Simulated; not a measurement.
# InGa2N3: the cost of one run

Computed with an electronic-structure code (DFT PBE, scalar-relativistic, plane waves, PAW, unless a step's input says otherwise).

## Step 1: The starting structure

The structure is trigonal, space group P3m1 (No. 156). The conventional cell has a = 3.532 Å, b = 3.532 Å, c = 8.651 Å, α = 90.00°, β = 90.00°, γ = 120.00°. Around In (site symmetry 3m) lie 4 N at 2.16 Å. Around Ga (site symmetry 3m) lie 4 N at 2.16 Å. N (site symmetry 3m) is surrounded by 4 Ga at 2.16 Å. N (site symmetry 3m) is surrounded by 3 In at 2.16 Å and 1 Ga at 2.16 Å. N (site symmetry 3m) is surrounded by 3 Ga at 2.16 Å and 1 In at 2.16 Å.

Coordinates:

```cif
data_structure
_symmetry_space_group_name_H-M 'P 1'
_symmetry_Int_Tables_number 1
_cell_length_a 3.5319
_cell_length_b 3.5319
_cell_length_c 8.6513
_cell_angle_alpha 90.000
_cell_angle_beta 90.000
_cell_angle_gamma 120.000
_cell_volume 93.46
loop_
_atom_site_label
_atom_site_type_symbol
_atom_site_fract_x
_atom_site_fract_y
_atom_site_fract_z
_atom_site_occupancy
In1 In 0.33333 0.66667 0.33333 1
Ga1 Ga 0.00000 0.00000 0.00000 1
Ga2 Ga 0.66667 0.33333 0.66667 1
N1 N 0.00000 0.00000 0.75000 1
N2 N 0.66667 0.33333 0.41667 1
N3 N 0.33333 0.66667 0.08333 1
```

The start is an ordering of an alloy on its end members' structure types: elements ordered on the sites of the GaN type, Ga/In on Ga (P3m1, No. 156).

## Step 2: The guess as it stands, on a coarse mesh

input.yaml reads:

```yaml
crystal:
  lattice:
    - [3.53189815, 0.0, 0.0]
    - [-1.76594908, 3.05871352, 0.0]
    - [0.0, 0.0, 8.6513483]
  atoms:
    - { symbol: In, position: [0.33333333, 0.66666667, 0.33333333] }
    - { symbol: Ga, position: [0.0, 0.0, 0.0] }
    - { symbol: Ga, position: [0.66666667, 0.33333333, 0.66666667] }
    - { symbol: "N", position: [0.0, 0.0, 0.75] }
    - { symbol: "N", position: [0.66666667, 0.33333333, 0.41666667] }
    - { symbol: "N", position: [0.33333333, 0.66666667, 0.08333333] }
basis:
  ecutwfc: 420
kpoints:
  mp_grid: { grid: [6, 6, 2] }
hamiltonian:
  xc: pbe
scf:
  occupations: { method: gaussian, width: 0.1 }
  lower_state_search: "off"
output:
  forces: true
  stress: true
  eigenvalues: true
```

Run with:

```
> dft run input.yaml --threads 1 --pin off --max-ram 2560MiB --backend cpu --events-out ev --progress --plain --runs-dir out
```

Q: Estimate wall time and peak memory on 1 thread of Arm Neoverse V2, shared host.

About 3 s, with a peak of 0.32 GiB.
